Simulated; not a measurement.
# LiTi: from a guess to a relaxed structure

The task: take a trial cell of LiTi to zero force and stress.

Program: an electronic-structure code. Level of theory: DFT PBE, scalar-relativistic, plane waves, PAW. These are calculated values, not measurements.

## 1. The structure to begin with

Symmetry: P4/mmm, No. 123, tetragonal system. The conventional cell has a = 2.775 Å, b = 2.775 Å, c = 3.574 Å, α = 90.00°, β = 90.00°, γ = 90.00°. Li (site symmetry 4/mmm) has 2 Ti at 1.79 Å in its first shell of neighbours. Around Ti (site symmetry 4/mmm) lie 2 Li at 1.79 Å.

As a file:

```xyz
2
Lattice="2.7746 0.0000 0.0000 0.0000 2.7746 0.0000 0.0000 0.0000 3.5740" Properties=species:S:1:pos:R:3 pbc="T T T"
Li    1.3873    1.3873    0.0000
Ti    1.3873    1.3873    1.7870
```

Recipe of the guess: random cell by space group and Wyckoff sites (P4/mmm, No. 123). The dimensions are guesses.

## 2. A first look at the guess

Input file input.yaml:

```yaml
crystal:
  lattice:
    - [2.77462858, 0.0, 0.0]
    - [0.0, 2.77462858, 0.0]
    - [0.0, 0.0, 3.57402199]
  atoms:
    - { symbol: Li, position: [0.5, 0.5, 0.0] }
    - { symbol: Ti, position: [0.5, 0.5, 0.5] }
basis:
  ecutwfc: 420
kpoints:
  mp_grid: { grid: [6, 6, 6] }
hamiltonian:
  xc: pbe
scf:
  occupations: { method: gaussian, width: 0.1 }
  lower_state_search: "off"
output:
  forces: true
  stress: true
  eigenvalues: true
```

Command:

```console
$ dft run input.yaml --threads 1 --pin off --max-ram 2560MiB --backend cpu --events-out ev --progress --plain --runs-dir out
```

The program printed, cut to the lines that bear on the results:

```text
Warning: RAYON_NUM_THREADS=1 ignored (pool sized by the plan → 1); use --threads N
[...]
Pseudopotentials: kind: paw
Pseudopotential: Li, paw, valence charge 3, recommended cutoff 420 eV (normal), Li.paw
Pseudopotential: Ti, paw, valence charge 12, recommended cutoff 420 eV (normal), Ti.paw
Functional definition: PBE
[...]
Crystal: 2 atoms, lattice volume = 27.515 Å³
Basis set: ecut = 420 eV, 543 PW (Γ), exchange–correlation on 40×40×48 points (8 copies of the dense FFT grid, shifted against one another)
Bands: 12, of which v1, the nominal top of the filled ones, is band 8 counted from 1 (7 counted from 0)
Symmetry: 16 space group operations
Space group: P4/mmm (ITA 123), of the structure as read, at distance tolerance 3.0e-5 Å
k-points: 40 of 216
[...]
SCF iter   1: F=—  HF=-2699.367111 eV  |F-HF|=—  |Δ(HF+E_count)|=         —  Δρ=3.62e-2  dr2=4.00e-1  ethr=1.77e-3  ⟨swp⟩=5.0  Hψ=2447  notcnv=0
[...]
SCF iter   6: F=-2699.258420 eV  HF=-2699.258420 eV  |F-HF|=1.20e-8  |Δ(HF+E_count)|=   4.32e-7  Δρ=1.78e-5  dr2=4.14e-8  ethr=6.67e-10  ⟨swp⟩=3.3  Hψ=1803  notcnv=0
[...]
SCF converged after 6 iterations
Free energy (F): -2699.258420 eV
[...]
E sigma→0 (E₀):  -2699.247530 eV
Entropy (-TS):   -0.021780 eV (-10.890 meV/atom)
Fermi energy:    9.841141 eV
[...]
--- Forces (eV/Å), atoms counted from 1 ---
  atom   1  Li     0.00000000     0.00000000     0.00000000
  atom   2  Ti     0.00000000     0.00000000     0.00000000
[...]
--- Stress (GPa, compression-positive) ---
      -13.487935       0.000000       0.000000
        0.000000     -13.487935       0.000000
        0.000000       0.000000      92.403415
  P = ⅓ Tr σ = 21.8092 GPa (218.092 kbar)
--- Band table (eV; the first three rows and the last of 40) ---
  k-point 0: bands = ["-46.9393", "-38.7161", "-23.8243", "-22.6798", "-22.6798", "4.7034", "8.9986", "9.7880", "11.8571", "11.8571", "13.3467", "14.2049"]
[...]
```

Run time: 0.55 s. Hardware: 1 thread of AMD EPYC 9R14 (Zen 4), shared host; peak memory 0.34 GiB.

Read-out: pressure 21.8 GPa, largest force 0.00 eV/Å, gap on this mesh none (metal). A guess like this is first relaxed loosely on the coarse mesh.

## 3. Coarse relaxation

input.yaml: that of step 2 with these lines changed.

```diff
@@ -21 +21,6 @@
   eigenvalues: true
+relax:
+  adjacent_minimum: "off"
+  f_tol: 0.04
+  max_steps: 70
+  cell: { stress_tol: 0.4 }
```

Command:

```console
$ dft run input.yaml --threads 1 --pin off --max-ram 2560MiB --backend cpu --events-out ev --progress --plain --runs-dir out
```

The program printed:

```text
Warning: RAYON_NUM_THREADS=1 ignored (pool sized by the plan → 1); use --threads N
Engine: dft, x86_64-unknown-linux-gnu
Pseudopotentials: kind: paw
Pseudopotential: Li, paw, valence charge 3, recommended cutoff 420 eV (normal), Li.paw
Pseudopotential: Ti, paw, valence charge 12, recommended cutoff 420 eV (normal), Ti.paw
Functional definition: PBE
  parameter kappa = 0.804
  parameter beta = 0.06672455060314922
  exchange = pbe_x(kappa = kappa, mu = beta*pi^2/3)
  correlation = pbe_c(beta = beta)
Crystal: 2 atoms, lattice volume = 27.515 Å³
Basis set: ecut = 420 eV, 543 PW (Γ), exchange–correlation on 40×40×48 points (8 copies of the dense FFT grid, shifted against one another)
Bands: 12, of which v1, the nominal top of the filled ones, is band 8 counted from 1 (7 counted from 0)
Symmetry: 16 space group operations
Space group: P4/mmm (ITA 123), of the structure as read, at distance tolerance 3.0e-5 Å
k-points: 40 of 216
Non-local potential: Li, projectors of the file, l = 0: 3, l = 1: 2, l = 2: 1
Non-local potential: Ti, projectors of the file, l = 0: 3, l = 1: 2, l = 2: 3, l = 3: 1
PAW form: soft (Blöchl's): semilocal exchange-correlation on the pseudo side does not see the compensation charge
PAW one-centre angular grid: Li, 110 points (default); XC on 64 Gauss nodes
PAW one-centre angular grid: Ti, 590 points (default); XC on 64 Gauss nodes
Initial density: superposition of atomic densities (neutral atoms: chi_scale 0, normalization atom), corrected by the library's trained network
Initial wavefunctions: pseudopotential atomic-orbital guess
Functional: x = pbe(κ = 0.804, μ = 0.2195149727645171), c = pbe(β = 0.06672455060314922)
SCF iter   1: F=—  HF=-2699.367111 eV  |F-HF|=—  |Δ(HF+E_count)|=         —  Δρ=3.62e-2  dr2=4.00e-1  ethr=1.77e-3  ⟨swp⟩=5.0  Hψ=2447  notcnv=0
preconditioner: auto → none  [metal: Δε(μ)=0.025 eV  Ē_g=3.730 eV  σ=0.100 eV  W_gap=0.14  n_scr=6 (ndim 8)  ℏωp=15.8 eV  f_vac=0.000  D(μ)=2.68/eV (n_scr^D=36)  sad-step TF]
SCF iter   2: F=—  HF=-2699.299127 eV  |F-HF|=—  |Δ(HF+E_count)|=   6.80e-2  Δρ=1.95e-2  dr2=1.65e-1  ethr=1.77e-3  ⟨swp⟩=1.9  Hψ=858  notcnv=0
SCF iter   3: F=—  HF=-2699.257925 eV  |F-HF|=—  |Δ(HF+E_count)|=   4.12e-2  Δρ=3.09e-3  dr2=1.14e-3  ethr=1.10e-3  ⟨swp⟩=2.0  Hψ=750  notcnv=0  defer=1
SCF iter   4: F=—  HF=-2699.258086 eV  |F-HF|=—  |Δ(HF+E_count)|=   1.61e-4  Δρ=7.42e-4  dr2=5.46e-5  ethr=7.60e-6  ⟨swp⟩=1.5  Hψ=616  notcnv=0  defer=1
SCF iter   5: F=—  HF=-2699.258421 eV  |F-HF|=—  |Δ(HF+E_count)|=   3.35e-4  Δρ=1.65e-4  dr2=5.00e-6  ethr=3.64e-7  ⟨swp⟩=2.5  Hψ=715  notcnv=0  defer=3
SCF iter   6: F=-2699.258420 eV  HF=-2699.258420 eV  |F-HF|=1.20e-8  |Δ(HF+E_count)|=   4.32e-7  Δρ=1.78e-5  dr2=4.14e-8  ethr=6.67e-10  ⟨swp⟩=3.3  Hψ=1803  notcnv=0
SCF 1 converged in 6 iterations: F = -2699.258420 eV  dr2 = 4.14e-8
relax step   1: F+E_penalty+E_count = -2699.25842012 eV  Δ(F+E_penalty+E_count) = +0.000e0 eV  max|allowed force component| = 4.930e-30 eV/Å  Δτ_max = 0.0000 Å  P = +21.809 GPa  Ω = 27.515 Å³  (6 SCF iters, dr2 threshold 1.00e-7 eV, accepted)
Crystal: 2 atoms, lattice volume = 26.109 Å³
Basis set: ecut = 420 eV, 513 PW (Γ), exchange–correlation on 40×40×48 points (8 copies of the dense FFT grid, shifted against one another)
Initial density: handed on by an earlier stage of this run
Initial wavefunctions: those handed on with the density
iter 1 solved again at ethr=3.26e-4 eV; its pass at ethr=3.10e-3 eV (dr2=4.89e-2 eV) is discarded
SCF iter   1: F=—  HF=-2700.198179 eV  |F-HF|=—  |Δ(HF+E_count)|=         —  Δρ=1.28e-2  dr2=4.95e-2  ethr=3.26e-4  ⟨swp⟩=1.0  Hψ=3259  notcnv=0
preconditioner: auto → none  [metal: Δε(μ)=0.006 eV  Ē_g=4.068 eV  σ=0.100 eV  W_gap=0.03  n_scr=6 (ndim 8)  ℏωp=16.2 eV  f_vac=0.000  D(μ)=3.30/eV (n_scr^D=48)]
SCF iter   2: F=—  HF=-2700.185440 eV  |F-HF|=—  |Δ(HF+E_count)|=   1.27e-2  Δρ=3.85e-3  dr2=4.43e-3  ethr=3.26e-4  ⟨swp⟩=2.2  Hψ=738  notcnv=0
SCF iter   3: F=—  HF=-2700.184650 eV  |F-HF|=—  |Δ(HF+E_count)|=   7.89e-4  Δρ=1.25e-3  dr2=4.42e-4  ethr=2.95e-5  ⟨swp⟩=1.4  Hψ=499  notcnv=0
SCF iter   4: F=—  HF=-2700.184580 eV  |F-HF|=—  |Δ(HF+E_count)|=   7.05e-5  Δρ=2.41e-4  dr2=6.42e-6  ethr=2.94e-6  ⟨swp⟩=2.0  Hψ=559  notcnv=0
SCF iter   5: F=—  HF=-2700.185010 eV  |F-HF|=—  |Δ(HF+E_count)|=   4.30e-4  Δρ=5.88e-5  dr2=5.61e-7  ethr=4.28e-8  ⟨swp⟩=2.1  Hψ=760  notcnv=0
SCF iter   6: F=-2700.185010 eV  HF=-2700.185010 eV  |F-HF|=1.51e-9  |Δ(HF+E_count)|=   1.47e-8  Δρ=2.31e-5  dr2=7.20e-8  ethr=1.33e-9  ⟨swp⟩=5.0  Hψ=2182  notcnv=0
SCF 2 converged in 6 iterations: F = -2700.185010 eV  dr2 = 7.20e-8
relax step   2: F+E_penalty+E_count = -2700.18500956 eV  Δ(F+E_penalty+E_count) = -9.266e-1 eV  max|allowed force component| = 1.775e-30 eV/Å  Δτ_max = 0.0000 Å  P = +24.551 GPa  Ω = 26.109 Å³  energy of the carried Pulay correction = +4.165e-5 eV  (6 SCF iters, dr2 threshold 2.00e-7 eV, accepted)
Crystal: 2 atoms, lattice volume = 27.006 Å³
Basis set: ecut = 420 eV, 529 PW (Γ), exchange–correlation on 40×40×48 points (8 copies of the dense FFT grid, shifted against one another)
iter 1 solved again at ethr=1.13e-4 eV; its pass at ethr=3.10e-3 eV (dr2=1.70e-2 eV) is discarded
SCF iter   1: F=—  HF=-2700.842065 eV  |F-HF|=—  |Δ(HF+E_count)|=         —  Δρ=6.92e-3  dr2=1.67e-2  ethr=1.13e-4  ⟨swp⟩=1.1  Hψ=3251  notcnv=0
preconditioner: auto → none  [metal: Δε(μ)=0.025 eV  Ē_g=3.987 eV  σ=0.100 eV  W_gap=0.14  n_scr=6 (ndim 8)  ℏωp=16.0 eV  f_vac=0.000  D(μ)=3.68/eV (n_scr^D=50)]
SCF iter   2: F=—  HF=-2700.838842 eV  |F-HF|=—  |Δ(HF+E_count)|=   3.22e-3  Δρ=2.76e-3  dr2=2.81e-3  ethr=1.12e-4  ⟨swp⟩=1.7  Hψ=521  notcnv=0
SCF iter   3: F=—  HF=-2700.838416 eV  |F-HF|=—  |Δ(HF+E_count)|=   4.26e-4  Δρ=6.57e-4  dr2=1.07e-4  ethr=1.87e-5  ⟨swp⟩=2.0  Hψ=570  notcnv=0
SCF iter   4: F=—  HF=-2700.838661 eV  |F-HF|=—  |Δ(HF+E_count)|=   2.44e-4  Δρ=1.99e-4  dr2=4.96e-6  ethr=7.16e-7  ⟨swp⟩=2.4  Hψ=735  notcnv=0
SCF iter   5: F=—  HF=-2700.838662 eV  |F-HF|=—  |Δ(HF+E_count)|=   1.74e-6  Δρ=4.40e-5  dr2=4.41e-7  ethr=3.31e-8  ⟨swp⟩=2.2  Hψ=768  notcnv=0
SCF iter   6: F=-2700.838662 eV  HF=-2700.838662 eV  |F-HF|=4.22e-8  |Δ(HF+E_count)|=   2.98e-8  Δρ=1.62e-5  dr2=6.06e-8  ethr=1.33e-9  ⟨swp⟩=5.2  Hψ=2230  notcnv=0
SCF 3 converged in 6 iterations: F = -2700.838662 eV  dr2 = 6.06e-8
relax step   3: F+E_penalty+E_count = -2700.83866218 eV  Δ(F+E_penalty+E_count) = -6.537e-1 eV  max|allowed force component| = 1.144e-29 eV/Å  Δτ_max = 0.0000 Å  P = +20.181 GPa  Ω = 27.006 Å³  energy of the carried Pulay correction = -1.617e-4 eV  (6 SCF iters, dr2 threshold 2.00e-7 eV, accepted)
[... from here on, the SCF cycles and remarks between the steps are left out ...]
relax step   4: F+E_penalty+E_count = -2701.39213138 eV  Δ(F+E_penalty+E_count) = -5.535e-1 eV  max|allowed force component| = 1.775e-30 eV/Å  Δτ_max = 0.0000 Å  P = +16.347 GPa  Ω = 27.768 Å³  energy of the carried Pulay correction = -3.513e-4 eV  (6 SCF iters, dr2 threshold 2.00e-7 eV, accepted)
relax step   5: F+E_penalty+E_count = -2701.85148806 eV  Δ(F+E_penalty+E_count) = -4.594e-1 eV  max|allowed force component| = 1.775e-30 eV/Å  Δτ_max = 0.0000 Å  P = +13.493 GPa  Ω = 28.428 Å³  energy of the carried Pulay correction = -5.299e-4 eV  (6 SCF iters, dr2 threshold 2.00e-7 eV, accepted)
relax step   6: F+E_penalty+E_count = -2702.24897914 eV  Δ(F+E_penalty+E_count) = -3.975e-1 eV  max|allowed force component| = 1.775e-30 eV/Å  Δτ_max = 0.0000 Å  P = +11.669 GPa  Ω = 28.677 Å³  energy of the carried Pulay correction = -6.703e-4 eV  (6 SCF iters, dr2 threshold 2.00e-7 eV, accepted)
relax step   7: F+E_penalty+E_count = -2702.52411561 eV  Δ(F+E_penalty+E_count) = -2.751e-1 eV  max|allowed force component| = 4.930e-30 eV/Å  Δτ_max = 0.0000 Å  P = +8.220 GPa  Ω = 29.351 Å³  energy of the carried Pulay correction = -8.522e-4 eV  (6 SCF iters, dr2 threshold 2.00e-7 eV, accepted)
relax step   8: F+E_penalty+E_count = -2702.69346636 eV  Δ(F+E_penalty+E_count) = -1.694e-1 eV  max|allowed force component| = 2.382e-28 eV/Å  Δτ_max = 0.0000 Å  P = +4.627 GPa  Ω = 29.970 Å³  energy of the carried Pulay correction = -1.030e-3 eV  (6 SCF iters, dr2 threshold 2.00e-7 eV, accepted)
relax step   9: F+E_penalty+E_count = -2702.75191344 eV  Δ(F+E_penalty+E_count) = -5.845e-2 eV  max|allowed force component| = 1.775e-30 eV/Å  Δτ_max = 0.0000 Å  P = -0.247 GPa  Ω = 30.924 Å³  energy of the carried Pulay correction = -1.243e-3 eV  (6 SCF iters, dr2 threshold 2.00e-7 eV, accepted)
relax step  10: F+E_penalty+E_count = -2702.75205312 eV  Δ(F+E_penalty+E_count) = -1.397e-4 eV  max|allowed force component| = 5.916e-31 eV/Å  Δτ_max = 0.0000 Å  P = +0.164 GPa  Ω = 30.751 Å³  energy of the carried Pulay correction = -1.227e-3 eV  (6 SCF iters, dr2 threshold 2.00e-7 eV, accepted)
relax step  11: F+E_penalty+E_count = -2703.01439843 eV  Δ(F+E_penalty+E_count) = -2.623e-1 eV  max|allowed force component| = 1.775e-30 eV/Å  Δτ_max = 0.0000 Å  P = +7.886 GPa  Ω = 30.751 Å³  stress off target by 2.11e1 GPa  SCF on the basis re-selected at this cell (its energy is not comparable with the rows above)  (7 SCF iters)
relax step  12: F+E_penalty+E_count = -2703.13507549 eV  Δ(F+E_penalty+E_count) = -1.207e-1 eV  max|allowed force component| = 9.861e-31 eV/Å  Δτ_max = 0.0000 Å  P = +5.054 GPa  Ω = 32.169 Å³  energy of the carried Pulay correction = -1.578e-4 eV  (6 SCF iters, dr2 threshold 2.00e-7 eV, accepted)
relax step  13: F+E_penalty+E_count = -2703.20619459 eV  Δ(F+E_penalty+E_count) = -7.112e-2 eV  max|allowed force component| = 4.733e-30 eV/Å  Δτ_max = 0.0000 Å  P = +2.705 GPa  Ω = 33.605 Å³  energy of the carried Pulay correction = -4.183e-4 eV  (6 SCF iters, dr2 threshold 2.00e-7 eV, accepted)
relax step  14: F+E_penalty+E_count = -2703.23844741 eV  Δ(F+E_penalty+E_count) = -3.225e-2 eV  max|allowed force component| = 4.654e-29 eV/Å  Δτ_max = 0.0000 Å  P = +0.769 GPa  Ω = 35.047 Å³  energy of the carried Pulay correction = -6.659e-4 eV  (6 SCF iters, dr2 threshold 2.00e-7 eV, accepted)
relax step  15: F+E_penalty+E_count = -2703.24192451 eV  Δ(F+E_penalty+E_count) = -3.477e-3 eV  max|allowed force component| = 7.889e-30 eV/Å  Δτ_max = 0.0000 Å  P = -0.039 GPa  Ω = 35.742 Å³  energy of the carried Pulay correction = -7.788e-4 eV  (6 SCF iters, dr2 threshold 2.00e-7 eV, accepted)
Basis set: ecut = 420 eV, 699 PW (Γ), exchange–correlation on 36×36×80 points (8 copies of the dense FFT grid, shifted against one another)
iter 1 solved again at ethr=1.34e-7 eV; its pass at ethr=3.10e-3 eV (dr2=2.01e-5 eV) is discarded
SCF iter   1: F=—  HF=-2703.244157 eV  |F-HF|=—  |Δ(HF+E_count)|=         —  Δρ=5.69e-4  dr2=6.76e-6  ethr=1.34e-7  ⟨swp⟩=2.3  Hψ=3473  notcnv=0
preconditioner: auto → none  [metal: Δε(μ)=0.004 eV  Ē_g=3.739 eV  σ=0.100 eV  W_gap=0.02  n_scr=4 (ndim 8)  ℏωp=13.9 eV  f_vac=0.000  D(μ)=2.97/eV (n_scr^D=38)]
SCF iter   2: F=—  HF=-2703.244442 eV  |F-HF|=—  |Δ(HF+E_count)|=   2.85e-4  Δρ=2.78e-4  dr2=1.58e-6  ethr=4.51e-8  ⟨swp⟩=2.4  Hψ=719  notcnv=0
SCF iter   3: F=—  HF=-2703.244548 eV  |F-HF|=—  |Δ(HF+E_count)|=   1.06e-4  Δρ=3.32e-5  dr2=1.36e-7  ethr=1.06e-8  ⟨swp⟩=2.1  Hψ=744  notcnv=0
SCF iter   4: F=—  HF=-2703.244550 eV  |F-HF|=—  |Δ(HF+E_count)|=   1.24e-6  Δρ=7.79e-6  dr2=3.32e-8  ethr=9.07e-10  ⟨swp⟩=2.0  Hψ=703  notcnv=0
SCF iter   5: F=—  HF=-2703.244550 eV  |F-HF|=—  |Δ(HF+E_count)|=   1.89e-8  Δρ=3.03e-6  dr2=2.52e-9  ethr=2.21e-10  ⟨swp⟩=1.1  Hψ=482  notcnv=0
SCF iter   6: F=-2703.244550 eV  HF=-2703.244550 eV  |F-HF|=4.27e-11  |Δ(HF+E_count)|=   5.97e-9  Δρ=2.77e-7  dr2=5.53e-11  ethr=8.53e-12  ⟨swp⟩=3.6  Hψ=1297  notcnv=0
SCF 16 converged in 6 iterations: F = -2703.244550 eV  dr2 = 5.53e-11
relax step  16: F+E_penalty+E_count = -2703.24454967 eV  Δ(F+E_penalty+E_count) = -2.625e-3 eV  max|allowed force component| = 3.550e-29 eV/Å  Δτ_max = 0.0000 Å  P = +0.119 GPa  Ω = 35.742 Å³  stress off target by 3.22e-1 GPa  SCF on the basis re-selected at this cell (its energy is not comparable with the rows above)  (6 SCF iters)
basis re-selected at this cell: Δ(F+E_penalty+E_count) = -2.625e-3 eV, ΔP = +0.157 GPa vs the last step (what re-selecting the basis moved, of the pressure what is left beyond the Pulay correction that the steps carried, after the strain that the cell walked since its last selection, with what the two solves' SCF thresholds leave and, on support functions, any second-order correction that the steps lacked; it is no measure of the basis error at this ecutwfc). The dense FFT grid was sized anew with the basis: this SCF ran on 18×18×40 points, the steps before it on 18×18×36, so part of this shift can come from that change (see relax.cell in the input reference). This SCF's stress stands 3.22e-1 GPa from its target on what of the cell is left free (relax.cell.stress_tol is 4.00e-1 GPa) and its largest allowed force component is 3.55e-29 eV/Å (relax.f_tol is 4.00e-2 eV/Å): within both
SCF converged after 6 iterations
Free energy (F): -2703.244550 eV
Harris-Foulkes:  -2703.244550 eV  (|F-HF|=4.27e-11)
Internal energy: -2703.229710 eV  (E = F + TS)
E sigma→0 (E₀):  -2703.237130 eV
Entropy (-TS):   -0.014839 eV (-7.420 meV/atom)
Fermi energy:    6.854952 eV
--- Per-component energies (eV) ---
  E_band       = -304.469217
  E_kinetic    = 295.300263
  E_local      = -1488.793722  (includes V_loc(G=0)·N_el)
  E_nonlocal   = -22.776793
  E_hartree    = 616.052050
  E_xc         = -107.331879
  E_vxc        = -134.628426  (∫ρ·V_xc dr)
  E_paw        = -1069.944893  (= ΣΔE_a)
  E_vpaw       = -185.675078  (= ΣTr[D̂ρ^β])
  E_aug_tail   = 0.000148  (compensation charges beyond the density's cutoff)
  E_ewald      = -925.734885
  E_smearing   = -0.014839  (= −TS)
  E_closure    = -0.000000  (closes the sum)
  Σ components = -2703.244550   (vs F -2703.244550, Δ=0.00e0)
--- Forces (eV/Å), atoms counted from 1 ---
  atom   1  Li    -0.00000000     0.00000000    -0.00000000
  atom   2  Ti     0.00000000     0.00000000    -0.00000000
  max |Σ_I F_I| component: 6.78e-29 eV/Å
--- Stress (GPa, compression-positive) ---
        0.017284      -0.000000       0.000000
       -0.000000       0.017284      -0.000000
        0.000000      -0.000000       0.321524
  P = ⅓ Tr σ = 0.1187 GPa (1.187 kbar)
--- Band table (eV; the first three rows and the last of 40) ---
  k-point 0: bands = ["-49.6497", "-39.4803", "-25.9655", "-25.2318", "-25.2318", "2.2147", "5.3366", "5.7120", "5.9186", "10.1608", "10.1608", "10.5355"]
  k-point 1: bands = ["-49.6497", "-39.4803", "-25.9654", "-25.2318", "-25.2318", "2.2993", "5.0367", "5.7122", "5.9417", "10.1587", "10.1587", "11.0515"]
  k-point 2: bands = ["-49.6497", "-39.4804", "-25.9651", "-25.2318", "-25.2318", "2.5112", "4.4863", "5.7127", "5.9570", "10.1548", "10.1548", "11.3771"]
  k-point 39: bands = ["-49.2749", "-39.3933", "-26.2397", "-26.2397", "-25.6780", "4.5210", "7.1248", "7.1248", "9.2231", "12.6404", "12.8041", "12.8041"]
--- Relaxed structure (14 steps of the walk, 14 accepted, 2 SCFs on fresh bases) ---
  F+E_penalty+E_count = -2703.24454967 eV   max|allowed force component| = 3.550e-29 eV/Å   (the final SCF, on the basis selected at the relaxed cell)
  cell:  # Å, volume = 35.7420 Å³
    - [2.527662627590636, -2.6551004504629167e-34, 0.0]
    - [8.850334834876388e-35, 2.527662627590636, 0.0]
    - [0.0, 0.0, 5.594229209542865]
  atoms:
    - { symbol: Li, position: [0.49999999999999994, 0.49999999999999994, 0.0] }
    - { symbol: Ti, position: [0.49999999999999994, 0.49999999999999994, 0.5] }
```

Run time: 9.1 s. Hardware: 1 thread of AMD EPYC 9R14 (Zen 4), shared host; peak memory 0.38 GiB.

Step by step:

| step | energy from step 1 (eV/cell) | largest force component (eV/Å) | pressure (GPa) | volume (Å³) |
| --- | --- | --- | --- | --- |
| 1 | 0.0000 | 0.0000 | 21.81 | 27.51 |
| 2 | -0.9266 | 0.0000 | 24.55 | 26.11 |
| 3 | -1.5802 | 0.0000 | 20.18 | 27.01 |
| 4 | -2.1337 | 0.0000 | 16.35 | 27.77 |
| 5 | -2.5931 | 0.0000 | 13.49 | 28.43 |
| 6 | -2.9906 | 0.0000 | 11.67 | 28.68 |
| 7 | -3.2657 | 0.0000 | 8.22 | 29.35 |
| 8 | -3.4350 | 0.0000 | 4.63 | 29.97 |
| 9 | -3.4935 | 0.0000 | -0.25 | 30.92 |
| 10 | -3.4936 | 0.0000 | 0.16 | 30.75 |
| 11 | -3.7560 | 0.0000 | 7.89 | 30.75 |
| 12 | -3.8767 | 0.0000 | 5.05 | 32.17 |
| 13 | -3.9478 | 0.0000 | 2.71 | 33.60 |
| 14 | -3.9800 | 0.0000 | 0.77 | 35.05 |
| 15 | -3.9835 | 0.0000 | -0.04 | 35.74 |
| 16 | -3.9861 | 0.0000 | 0.12 | 35.74 |

Step 1 is the start. Steps 11, 16 each repeat the geometry before them on a plane-wave basis chosen anew, so the energy can jump there without any move.

|  | before | after | change |
| --- | --- | --- | --- |
| a (Å) | 2.775 | 2.528 | -8.9 % |
| b (Å) | 2.775 | 2.528 | -8.9 % |
| c (Å) | 3.574 | 5.594 | +56.5 % |
| volume (Å³/atom) | 13.76 | 17.87 | +29.9 % |
| shortest distance (Å) | 1.787 | 2.528 | +41.4 % |
| space group (0.01 Å) | P4/mmm | P4/mmm | same |

The run keeps the 16 symmetry operations of the start, so it could not have lowered the symmetry.

[end of part 1 of 2]
